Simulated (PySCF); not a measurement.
**A diatomic session: KO**

Aim: find the lowest electronic state of KO, scan its bond at several levels of theory, and get bond length, wavenumber and dissociation energy from each curve.

The runs use PySCF 2.14.0; K jorge-DZP-DKH, O jorge-DZP-DKH, spin-free X2C with a Gaussian nucleus.

## Step 1: The job

A driver script around PySCF takes these settings:

```json
{
 "atoms": "K, O",
 "charge": "0",
 "basis": "K jorge-DZP-DKH, O jorge-DZP-DKH",
 "Hamiltonian": "spin-free X2C with a Gaussian nucleus",
 "basis functions": "46",
 "electrons treated": "27",
 "masses in u": "38.9637, 15.9949",
 "levels": "PBE0, PBE, r²SCAN, M06-L, B3LYP, M06, LC-ωPBE, HF, MP2, SCS-MP2, CCSD, CCSD(T)",
 "grid": "80 radial by 434 angular points",
 "occupations": "held fixed by the projection of orbital angular momentum",
 "dissociation limit": "K + O, each in its ground configuration",
 "starting distance in angstrom": "2.545",
 "values of 2S to try": "1, 3"
}
```

After this run come: PBE0 along the bond; Excited determinants; PBE; r²SCAN (meta-GGA); M06-L (meta-GGA); B3LYP; M06; LC-ωPBE (range-separated hybrid); UHF (mean field); MP2 and coupled cluster.

Q: Predict the outcome of this session. Wanted: for each run, Re; ωe; De; μ.

The runs gave:

Lowest PBE0 solution found, without spin–orbit coupling: ²Π (doublet), unpaired electrons π ↑. The next followed solution (2Ms+1 = 2) lies 0.02 eV higher at PBE0; the other levels ran on the lowest alone.

```
      level  Re (Å)  ωe (cm⁻¹)  De (eV)   μ (D)
        UHF   2.424        393     0.60  -10.58
    UHF-MP2   2.445        377     1.99     n/a
UHF-SCS-MP2   2.445        377     1.94     n/a
   UHF-CCSD   2.445        377     1.88     n/a
UHF-CCSD(T)   2.449        373     1.92     n/a
        PBE   2.441        357     2.56   -8.06
     r²SCAN   2.429        373     2.46   -9.05
      M06-L   2.426        384     2.73   -9.82
      B3LYP   2.424        375     2.35   -8.97
       PBE0   2.414        381     2.22   -9.29
        M06   2.414        386     2.57   -9.57
    LC-ωPBE   2.402        394     2.46   -9.95
```

De is counted to K + O in their ground configurations. A positive dipole means K(−)O(+).

Differences from CCSD(T) in the same basis:

```
      level  Re (mÅ)  ωe (%)
        UHF      -24    +5.2
    UHF-MP2       -4    +1.1
UHF-SCS-MP2       -4    +1.1
   UHF-CCSD       -4    +0.9
        PBE       -7    -4.4
     r²SCAN      -19     0.0
      M06-L      -22    +2.8
      B3LYP      -24    +0.5
       PBE0      -35    +2.1
        M06      -34    +3.3
    LC-ωPBE      -46    +5.7
```

What this shows: Against CCSD(T) in the same basis, the bond length is nearest at UHF-MP2 and UHF-SCS-MP2 and UHF-CCSD (-4 mÅ) and farthest at LC-ωPBE (-46 mÅ); the wavenumber is nearest at r²SCAN (0.0 %) and farthest at LC-ωPBE (+5.7 %). Hartree–Fock falls on the short and stiff side, its usual fault. CCSD(T) in a basis this small is itself some way from its limit, more so than the functionals. Of the levels with a De here, UHF gives the least (0.60 eV) and M06-L the most (2.73 eV).

Correlated steps freeze 6 core orbitals.
